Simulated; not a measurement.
# SiSnTe3: one candidate of a structure search, part 3 of 3

Where does this trial cell of SiSnTe3 go when cell and atoms are let free?

DFT PBE, scalar-relativistic, plane waves, PAW.

## Step 4: Relaxation on the finer mesh

The end of the coarse run is made exact in the group found at a tolerance of 0.06 Å and reduced to its primitive cell.

File input.yaml:

```yaml
crystal:
  lattice:
    - [2.9239548831, -5.4645109141, 0.0]
    - [2.9239548831, 5.4645109141, 0.0]
    - [0.0, 0.0, 6.0432155314]
  atoms:
    - { symbol: Si, position: [0.5, 0.5, 0.5] }
    - { symbol: Sn, position: [0.0, 0.0, 0.0] }
    - { symbol: Te, position: [0.0, 0.0, 0.5] }
    - { symbol: Te, position: [0.0, 0.5, 0.0] }
    - { symbol: Te, position: [0.5, 0.0, 0.0] }
basis:
  ecutwfc: 420
kpoints:
  mp_grid: { grid: [8, 8, 6] }
hamiltonian:
  xc: pbe
scf:
  occupations: { method: gaussian, width: 0.1 }
output:
  forces: true
  stress: true
  eigenvalues: true
relax:
  adjacent_minimum: "off"
  f_tol: 0.01
  max_steps: 80
  cell: { stress_tol: 0.05 }
```

Command:

```console
$ dft run input.yaml --threads 1 --pin off --max-ram 2560MiB --backend cpu --events-out ev --progress --plain --runs-dir out
```

Standard output:

```text
Warning: RAYON_NUM_THREADS=1 ignored (pool sized by the plan → 1); use --threads N
Engine: dft, x86_64-unknown-linux-gnu
Pseudopotentials: kind: paw
Pseudopotential: Si, paw, valence charge 4, recommended cutoff 420 eV (normal), Si.paw
Pseudopotential: Sn, paw, valence charge 14, recommended cutoff 420 eV (normal), Sn.paw
Pseudopotential: Te, paw, valence charge 16, recommended cutoff 420 eV (normal), Te.paw
Functional definition: PBE
  parameter kappa = 0.804
  parameter beta = 0.06672455060314922
  exchange = pbe_x(kappa = kappa, mu = beta*pi^2/3)
  correlation = pbe_c(beta = beta)
Crystal: 5 atoms, lattice volume = 193.117 Å³
Basis set: ecut = 420 eV, 3755 PW (Γ), exchange–correlation on 90×90×90 points (8 copies of the dense FFT grid, shifted against one another)
Bands: 40, of which v1, the nominal top of the filled ones, is band 33 counted from 1 (32 counted from 0)
Symmetry: 8 space group operations
Space group: Cmmm (ITA 65), of the structure as read, at distance tolerance 5.8e-5 Å
k-points: 84 of 384
Non-local potential: Si, projectors of the file, l = 0: 2, l = 1: 2, l = 2: 2
Non-local potential: Sn, projectors of the file, l = 0: 2, l = 1: 2, l = 2: 2, l = 3: 2
Non-local potential: Te, projectors of the file, l = 0: 2, l = 1: 2, l = 2: 2, l = 3: 2
PAW form: soft (Blöchl's): semilocal exchange-correlation on the pseudo side does not see the compensation charge
PAW one-centre angular grid: Si, 110 points (default); XC on 64 Gauss nodes
PAW one-centre angular grid: Sn, 590 points (default); XC on 64 Gauss nodes
PAW one-centre angular grid: Te, 590 points (default); XC on 64 Gauss nodes
Initial density: superposition of atomic densities (neutral atoms: chi_scale 0, normalization atom), corrected by the library's trained network
Initial wavefunctions: pseudopotential atomic-orbital guess
Functional: x = pbe(κ = 0.804, μ = 0.2195149727645171), c = pbe(β = 0.06672455060314922)
SCF iter   1: F=—  HF=-27597.171517 eV  |F-HF|=—  |Δ(HF+E_count)|=         —  Δρ=1.98e-3  dr2=1.57e-2  ethr=1.77e-3  ⟨swp⟩=7.1  Hψ=14305  notcnv=0  defer=3
preconditioner: auto → LDOS  [metal: Δε(μ)=0.018 eV  Ē_g=7.246 eV  σ=0.100 eV  W_gap=0.10  n_scr=28 (ndim 8)  ℏωp=13.6 eV  f_vac=0.096  D(μ)=2.73/eV (n_scr^D=12)  β→1.0]
SCF iter   2: F=—  HF=-27597.173190 eV  |F-HF|=—  |Δ(HF+E_count)|=   1.67e-3  Δρ=1.27e-3  dr2=6.82e-3  ethr=2.38e-5  ⟨swp⟩=2.8  Hψ=8002  notcnv=0  defer=36
SCF iter   3: F=—  HF=-27597.171354 eV  |F-HF|=—  |Δ(HF+E_count)|=   1.84e-3  Δρ=2.31e-4  dr2=1.30e-4  ethr=1.03e-5  ⟨swp⟩=2.0  Hψ=4715  notcnv=0  defer=36
SCF iter   4: F=—  HF=-27597.171441 eV  |F-HF|=—  |Δ(HF+E_count)|=   8.62e-5  Δρ=9.18e-5  dr2=2.47e-5  ethr=1.97e-7  ⟨swp⟩=2.0  Hψ=6005  notcnv=0  defer=36
SCF iter   5: F=—  HF=-27597.171432 eV  |F-HF|=—  |Δ(HF+E_count)|=   8.65e-6  Δρ=2.24e-5  dr2=1.87e-6  ethr=3.75e-8  ⟨swp⟩=2.0  Hψ=5502  notcnv=0  defer=36
SCF iter   6: F=—  HF=-27597.171432 eV  |F-HF|=—  |Δ(HF+E_count)|=   2.95e-7  Δρ=6.02e-6  dr2=1.14e-7  ethr=2.83e-9  ⟨swp⟩=2.0  Hψ=4278  notcnv=0  defer=36
SCF iter   7: F=-27597.171432 eV  HF=-27597.171432 eV  |F-HF|=4.35e-9  |Δ(HF+E_count)|=   2.73e-8  Δρ=2.01e-6  dr2=1.71e-8  ethr=1.52e-10  ⟨swp⟩=10.7  Hψ=14949  notcnv=0
SCF 1 converged in 7 iterations: F = -27597.171432 eV  dr2 = 1.71e-8
relax step   1: F+E_penalty+E_count = -27597.17143219 eV  Δ(F+E_penalty+E_count) = +0.000e0 eV  max|allowed force component| = 3.446e-28 eV/Å  Δτ_max = 0.0000 Å  P = -0.289 GPa  Ω = 193.117 Å³  (7 SCF iters, dr2 threshold 1.00e-7 eV, accepted)
Crystal: 5 atoms, lattice volume = 192.947 Å³
Basis set: ecut = 420 eV, 3783 PW (Γ), exchange–correlation on 90×90×90 points (8 copies of the dense FFT grid, shifted against one another)
Initial density: handed on by an earlier stage of this run
Initial wavefunctions: those handed on with the density
iter 1 solved again at ethr=1.51e-5 eV; its pass at ethr=3.10e-3 eV (dr2=9.99e-3 eV) is discarded
SCF iter   1: F=—  HF=-27597.191578 eV  |F-HF|=—  |Δ(HF+E_count)|=         —  Δρ=1.29e-3  dr2=1.01e-2  ethr=1.51e-5  ⟨swp⟩=1.5  Hψ=17529  notcnv=0
preconditioner: auto → LDOS  [metal: Δε(μ)=0.002 eV  Ē_g=7.311 eV  σ=0.100 eV  W_gap=0.01  n_scr=28 (ndim 8)  ℏωp=13.6 eV  f_vac=0.094  D(μ)=3.61/eV (n_scr^D=20)  β→1.0]
SCF iter   2: F=—  HF=-27597.190086 eV  |F-HF|=—  |Δ(HF+E_count)|=   1.49e-3  Δρ=6.02e-4  dr2=1.08e-3  ethr=1.51e-5  ⟨swp⟩=2.0  Hψ=4042  notcnv=0
SCF iter   3: F=—  HF=-27597.189905 eV  |F-HF|=—  |Δ(HF+E_count)|=   1.81e-4  Δρ=2.74e-4  dr2=5.38e-4  ethr=1.63e-6  ⟨swp⟩=2.0  Hψ=5640  notcnv=0
SCF iter   4: F=—  HF=-27597.189833 eV  |F-HF|=—  |Δ(HF+E_count)|=   7.18e-5  Δρ=1.18e-4  dr2=8.68e-5  ethr=8.15e-7  ⟨swp⟩=1.4  Hψ=3391  notcnv=0
SCF iter   5: F=—  HF=-27597.189812 eV  |F-HF|=—  |Δ(HF+E_count)|=   2.15e-5  Δρ=3.05e-5  dr2=5.35e-6  ethr=1.31e-7  ⟨swp⟩=1.8  Hψ=3472  notcnv=0
SCF iter   6: F=-27597.189811 eV  HF=-27597.189811 eV  |F-HF|=2.25e-9  |Δ(HF+E_count)|=   3.33e-7  Δρ=5.39e-6  dr2=7.07e-8  ethr=7.58e-10  ⟨swp⟩=6.4  Hψ=15564  notcnv=0
SCF 2 converged in 6 iterations: F = -27597.189811 eV  dr2 = 7.07e-8
relax step   2: F+E_penalty+E_count = -27597.18981130 eV  Δ(F+E_penalty+E_count) = -1.838e-2 eV  max|allowed force component| = 5.522e-30 eV/Å  Δτ_max = 0.0000 Å  P = +0.064 GPa  Ω = 192.947 Å³  energy of the carried Pulay correction = +2.968e-5 eV  (6 SCF iters, dr2 threshold 5.00e-7 eV, accepted)
Crystal: 5 atoms, lattice volume = 195.537 Å³
Basis set: ecut = 420 eV, 3827 PW (Γ), exchange–correlation on 90×90×90 points (8 copies of the dense FFT grid, shifted against one another)
iter 1 solved again at ethr=7.78e-6 eV; its pass at ethr=3.10e-3 eV (dr2=5.13e-3 eV) is discarded
SCF iter   1: F=—  HF=-27597.193459 eV  |F-HF|=—  |Δ(HF+E_count)|=         —  Δρ=8.88e-4  dr2=5.20e-3  ethr=7.78e-6  ⟨swp⟩=1.6  Hψ=17905  notcnv=0
preconditioner: auto → LDOS  [metal: Δε(μ)=0.007 eV  Ē_g=7.294 eV  σ=0.100 eV  W_gap=0.04  n_scr=36 (ndim 8)  ℏωp=13.5 eV  f_vac=0.099  D(μ)=3.87/eV (n_scr^D=20)  β→1.0]
SCF iter   2: F=—  HF=-27597.192717 eV  |F-HF|=—  |Δ(HF+E_count)|=   7.42e-4  Δρ=3.88e-4  dr2=5.55e-4  ethr=7.78e-6  ⟨swp⟩=2.0  Hψ=4077  notcnv=0
SCF iter   3: F=—  HF=-27597.192617 eV  |F-HF|=—  |Δ(HF+E_count)|=   9.91e-5  Δρ=1.87e-4  dr2=2.46e-4  ethr=8.41e-7  ⟨swp⟩=2.0  Hψ=4417  notcnv=0
SCF iter   4: F=—  HF=-27597.192572 eV  |F-HF|=—  |Δ(HF+E_count)|=   4.51e-5  Δρ=7.43e-5  dr2=3.00e-5  ethr=3.73e-7  ⟨swp⟩=1.7  Hψ=3442  notcnv=0
SCF iter   5: F=—  HF=-27597.192567 eV  |F-HF|=—  |Δ(HF+E_count)|=   5.66e-6  Δρ=2.02e-5  dr2=2.11e-6  ethr=4.55e-8  ⟨swp⟩=2.1  Hψ=3789  notcnv=0
SCF iter   6: F=-27597.192567 eV  HF=-27597.192567 eV  |F-HF|=6.32e-9  |Δ(HF+E_count)|=   8.23e-8  Δρ=4.27e-6  dr2=5.29e-8  ethr=4.43e-10  ⟨swp⟩=6.3  Hψ=15215  notcnv=0
SCF 3 converged in 6 iterations: F = -27597.192567 eV  dr2 = 5.29e-8
relax step   3: F+E_penalty+E_count = -27597.19256660 eV  Δ(F+E_penalty+E_count) = -2.755e-3 eV  max|allowed force component| = 1.012e-29 eV/Å  Δτ_max = 0.0000 Å  P = -0.079 GPa  Ω = 195.537 Å³  energy of the carried Pulay correction = -2.865e-4 eV  (6 SCF iters, dr2 threshold 2.93e-7 eV, accepted)
Crystal: 5 atoms, lattice volume = 194.816 Å³
Basis set: ecut = 420 eV, 3811 PW (Γ), exchange–correlation on 90×90×90 points (8 copies of the dense FFT grid, shifted against one another)
iter 1 solved again at ethr=6.79e-8 eV; its pass at ethr=3.10e-3 eV (dr2=4.48e-5 eV) is discarded
SCF iter   1: F=—  HF=-27597.192836 eV  |F-HF|=—  |Δ(HF+E_count)|=         —  Δρ=7.66e-5  dr2=3.33e-5  ethr=6.79e-8  ⟨swp⟩=3.0  Hψ=16934  notcnv=0
preconditioner: auto → LDOS  [metal: Δε(μ)=0.003 eV  Ē_g=7.308 eV  σ=0.100 eV  W_gap=0.02  n_scr=36 (ndim 8)  ℏωp=13.6 eV  f_vac=0.098  D(μ)=3.79/eV (n_scr^D=20)  β→1.0]
SCF iter   2: F=—  HF=-27597.192831 eV  |F-HF|=—  |Δ(HF+E_count)|=   4.89e-6  Δρ=2.93e-5  dr2=4.97e-6  ethr=5.05e-8  ⟨swp⟩=2.0  Hψ=4195  notcnv=0
SCF iter   3: F=—  HF=-27597.192822 eV  |F-HF|=—  |Δ(HF+E_count)|=   9.32e-6  Δρ=9.79e-6  dr2=3.27e-7  ethr=7.54e-9  ⟨swp⟩=2.0  Hψ=4866  notcnv=0
SCF iter   4: F=—  HF=-27597.192822 eV  |F-HF|=—  |Δ(HF+E_count)|=   3.19e-8  Δρ=3.63e-6  dr2=2.94e-8  ethr=4.95e-10  ⟨swp⟩=2.0  Hψ=4833  notcnv=0
SCF iter   5: F=-27597.192822 eV  HF=-27597.192822 eV  |F-HF|=1.05e-9  |Δ(HF+E_count)|=  9.68e-10  Δρ=9.44e-7  dr2=3.04e-9  ethr=3.32e-11  ⟨swp⟩=6.9  Hψ=13162  notcnv=0
SCF 4 converged in 5 iterations: F = -27597.192822 eV  dr2 = 3.04e-9
relax step   4: F+E_penalty+E_count = -27597.19282173 eV  Δ(F+E_penalty+E_count) = -2.551e-4 eV  max|allowed force component| = 1.010e-29 eV/Å  Δτ_max = 0.0000 Å  P = +0.008 GPa  Ω = 194.816 Å³  energy of the carried Pulay correction = -1.977e-4 eV  (5 SCF iters, dr2 threshold 2.19e-8 eV, accepted)
Initial wavefunctions: pseudopotential atomic-orbital guess (no wavefunctions were taken with the density)
iter 1 solved again at ethr=3.82e-7 eV; its pass at ethr=3.10e-3 eV (dr2=2.52e-4 eV) is discarded
SCF iter   1: F=—  HF=-27597.190822 eV  |F-HF|=—  |Δ(HF+E_count)|=         —  Δρ=1.54e-4  dr2=1.51e-6  ethr=3.82e-7  ⟨swp⟩=3.3  Hψ=22869  notcnv=0
preconditioner: auto → LDOS  [metal: Δε(μ)=0.003 eV  Ē_g=7.309 eV  σ=0.100 eV  W_gap=0.02  n_scr=36 (ndim 8)  ℏωp=13.6 eV  f_vac=0.098  D(μ)=3.79/eV (n_scr^D=20)  β→1.0]
SCF iter   2: F=—  HF=-27597.193024 eV  |F-HF|=—  |Δ(HF+E_count)|=   2.20e-3  Δρ=9.37e-6  dr2=5.29e-7  ethr=2.28e-9  ⟨swp⟩=3.4  Hψ=5964  notcnv=0
SCF iter   3: F=—  HF=-27597.193024 eV  |F-HF|=—  |Δ(HF+E_count)|=   5.42e-7  Δρ=3.63e-6  dr2=2.99e-8  ethr=8.02e-10  ⟨swp⟩=2.0  Hψ=3988  notcnv=0
SCF iter   4: F=—  HF=-27597.193024 eV  |F-HF|=—  |Δ(HF+E_count)|=   7.11e-7  Δρ=1.50e-6  dr2=1.49e-8  ethr=4.52e-11  ⟨swp⟩=2.0  Hψ=4459  notcnv=0
SCF iter   5: F=—  HF=-27597.193024 eV  |F-HF|=—  |Δ(HF+E_count)|=   3.65e-9  Δρ=2.98e-7  dr2=3.62e-10  ethr=2.26e-11  ⟨swp⟩=2.0  Hψ=4286  notcnv=0
SCF iter   6: F=-27597.193024 eV  HF=-27597.193024 eV  |F-HF|=7.28e-12  |Δ(HF+E_count)|=  4.07e-10  Δρ=6.73e-8  dr2=1.98e-11  ethr=1.00e-12  ⟨swp⟩=7.1  Hψ=14615  notcnv=0
SCF 5 converged in 6 iterations: F = -27597.193024 eV  dr2 = 1.98e-11
relax step   5: F+E_penalty+E_count = -27597.19302428 eV  Δ(F+E_penalty+E_count) = -2.025e-4 eV  max|allowed force component| = 3.785e-30 eV/Å  Δτ_max = 0.0000 Å  P = +0.008 GPa  Ω = 194.816 Å³  stress off target by 1.68e-2 GPa  SCF on the basis re-selected at this cell (its energy is not comparable with the rows above)  (6 SCF iters)
basis re-selected at this cell: Δ(F+E_penalty+E_count) = -2.025e-4 eV, ΔP = +0.000 GPa vs the last step (what re-selecting the basis moved, of the pressure what is left beyond the Pulay correction that the steps carried, after the strain that the cell walked since its last selection, with what the two solves' SCF thresholds leave and, on support functions, any second-order correction that the steps lacked; it is no measure of the basis error at this ecutwfc). This SCF's stress stands 1.68e-2 GPa from its target on what of the cell is left free (relax.cell.stress_tol is 5.00e-2 GPa) and its largest allowed force component is 3.79e-30 eV/Å (relax.f_tol is 1.00e-2 eV/Å): within both
SCF converged after 6 iterations
Free energy (F): -27597.193024 eV
Harris-Foulkes:  -27597.193024 eV  (|F-HF|=7.28e-12)
Internal energy: -27597.174087 eV  (E = F + TS)
E sigma→0 (E₀):  -27597.183556 eV
Entropy (-TS):   -0.018937 eV (-3.787 meV/atom)
Fermi energy:    5.575202 eV
--- Per-component energies (eV) ---
  E_band       = -1078.568216
  E_kinetic    = 758.992200
  E_local      = -6736.974882  (includes V_loc(G=0)·N_el)
  E_nonlocal   = -937.503478
  E_hartree    = 3888.941098
  E_xc         = -806.608578
  E_vxc        = -449.118537  (∫ρ·V_xc dr)
  E_paw        = -18631.974241  (= ΣΔE_a)
  E_vpaw       = -1491.845300  (= ΣTr[D̂ρ^β])
  E_aug_tail   = -0.000502  (compensation charges beyond the density's cutoff)
  E_ewald      = -5132.045704
  E_smearing   = -0.018937  (= −TS)
  E_closure    = 0.000000  (closes the sum)
  Σ components = -27597.193024   (vs F -27597.193024, Δ=0.00e0)
--- Forces (eV/Å), atoms counted from 1 ---
  atom   1  Si     0.00000000    -0.00000000     0.00000000
  atom   2  Sn    -0.00000000     0.00000000     0.00000000
  atom   3  Te    -0.00000000     0.00000000     0.00000000
  atom   4  Te    -0.00000000    -0.00000000     0.00000000
  atom   5  Te     0.00000000    -0.00000000     0.00000000
  max |Σ_I F_I| component: 1.26e-29 eV/Å
--- Stress (GPa, compression-positive) ---
        0.016768      -0.000000      -0.000000
       -0.000000       0.009299       0.000000
       -0.000000       0.000000      -0.001580
  P = ⅓ Tr σ = 0.0082 GPa (0.082 kbar)
--- Band table (eV; the first three rows and the last of 84) ---
  k-point 0: bands = ["-31.3407", "-31.2508", "-31.2080", "-31.1990", "-31.1942", "-31.1773", "-31.1557", "-31.1221", "-31.1026", "-31.0979", "-31.0717", "-31.0540", "-31.0514", "-31.0483", "-31.0369", "-16.0554", "-16.0290", "-16.0262", "-16.0227", "-16.0210", "-6.9954", "-5.5093", "-3.3314", "-0.7864", "-0.2073", "-0.0013", "1.2177", "1.3611", "1.6573", "3.7248", "3.8124", "4.1697", "5.7454", "6.1351", "6.4955", "8.9589", "9.1528", "9.6812", "9.8564", "9.8774"]
  k-point 1: bands = ["-31.3407", "-31.2508", "-31.2080", "-31.1990", "-31.1942", "-31.1773", "-31.1557", "-31.1221", "-31.1026", "-31.0979", "-31.0717", "-31.0540", "-31.0514", "-31.0484", "-31.0369", "-16.0553", "-16.0290", "-16.0261", "-16.0228", "-16.0211", "-6.9708", "-5.5392", "-3.3301", "-0.8442", "-0.3285", "-0.1984", "1.4064", "1.6886", "1.7882", "3.6154", "3.8902", "4.0503", "5.6930", "5.9737", "6.4420", "9.2370", "9.5140", "9.6084", "9.9918", "10.1225"]
  k-point 2: bands = ["-31.3407", "-31.2508", "-31.2079", "-31.1990", "-31.1942", "-31.1773", "-31.1557", "-31.1221", "-31.1026", "-31.0979", "-31.0716", "-31.0540", "-31.0514", "-31.0483", "-31.0369", "-16.0551", "-16.0290", "-16.0261", "-16.0229", "-16.0212", "-6.9177", "-5.6036", "-3.3275", "-1.0372", "-0.5779", "-0.1803", "1.5086", "1.7584", "2.5679", "3.3930", "3.8190", "4.2260", "5.5945", "5.8137", "6.3408", "8.2865", "9.5223", "9.8985", "10.3553", "10.6919"]
  k-point 83: bands = ["-31.3407", "-31.2506", "-31.2079", "-31.1990", "-31.1941", "-31.1773", "-31.1556", "-31.1221", "-31.1026", "-31.0979", "-31.0716", "-31.0540", "-31.0513", "-31.0483", "-31.0369", "-16.0546", "-16.0290", "-16.0263", "-16.0234", "-16.0214", "-6.7306", "-5.6142", "-3.4460", "-2.6843", "-0.6315", "0.5579", "1.5011", "2.0937", "3.9233", "4.7445", "5.0607", "5.1744", "5.7784", "6.3003", "6.3229", "6.3464", "6.7102", "7.0717", "10.4194", "10.7522"]
--- Relaxed structure (4 steps of the walk, 4 accepted, 1 SCFs on fresh bases) ---
  F+E_penalty+E_count = -27597.19302428 eV   max|allowed force component| = 3.785e-30 eV/Å   (the final SCF, on the basis selected at the relaxed cell)
  cell:  # Å, volume = 194.8162 Å³
    - [2.8727718891263696, -5.492657600174453, 1.097226219027539e-33]
    - [2.8727718891263696, 5.492657600174453, 1.825528650633061e-33]
    - [3.2217255197556974e-33, 4.027156899694622e-34, 6.173215005781214]
  atoms:
    - { symbol: Si, position: [0.5, 0.5, 0.49999999999999994] }
    - { symbol: Sn, position: [-6.9035870519367705e-34, -6.9035870519367705e-34, -5.4775343932648166e-36] }
    - { symbol: Te, position: [9.156068383438196e-34, 9.156068383438195e-34, 0.49999999999999994] }
    - { symbol: Te, position: [-7.331366770735618e-68, 0.5, -7.967322753839735e-36] }
    - { symbol: Te, position: [0.5, -4.862821100889702e-68, -7.469365081724753e-36] }
```

Wall time 6.2 min (1 thread of Intel Xeon at 2.50GHz (Skylake/Cascade Lake), shared host); peak memory 0.8 GiB.

Relaxation path:

| step | E - E(step 1) (eV/cell) | largest force component (eV/Å) | pressure (GPa) | volume (Å³) |
| --- | --- | --- | --- | --- |
| 1 | 0.0000 | 0.0000 | -0.29 | 193.12 |
| 2 | -0.0184 | 0.0000 | 0.06 | 192.95 |
| 3 | -0.0211 | 0.0000 | -0.08 | 195.54 |
| 4 | -0.0214 | 0.0000 | 0.01 | 194.82 |
| 5 | -0.0216 | 0.0000 | 0.01 | 194.82 |

Step 1 is the start. Step 5 repeats the geometry before it on a plane-wave basis chosen anew for that cell, so its energy need not be comparable with the rows above.

Lengths and angles in the start's conventional setting:

|  | before | after | change |
| --- | --- | --- | --- |
| a (Å) | 5.848 | 5.746 | -1.8 % |
| b (Å) | 10.929 | 10.985 | +0.5 % |
| c (Å) | 6.043 | 6.173 | +2.2 % |
| volume (Å³/atom) | 38.62 | 38.96 | +0.9 % |
| shortest distance (Å) | 2.924 | 2.873 | -1.8 % |
| space group (0.01 Å) | Cmmm | Cmmm | same |

The run keeps the 8 symmetry operations of the start, so it could not have lowered the symmetry.

## Step 5: What came out

What follows sums up all 3 parts. Changes of volume or cell count from the first structure of part 1.

| quantity | value |
| --- | --- |
| symmetry at the end (tolerance 0.05 Å) | space group Cmmm (No. 65) |
| conventional cell | a = 5.746 Å, b = 10.985 Å, c = 6.173 Å, α = 90.00°, β = 90.00°, γ = 90.00° |
| volume | 38.96 Å³/atom |
| energy over the elements, grey Sn | +0.54 eV/atom |
| gap on the mesh | none (metal) |

What this shows: The space group Cmmm (No. 65) is kept, and the volume per atom grows by 63.7 % from the first guess. The formation energy is positive, so the separate elements lie lower. No finished test with a distortion of lower symmetry is shown, so the end may be a saddle point. The runs treat Te without spin-orbit coupling.
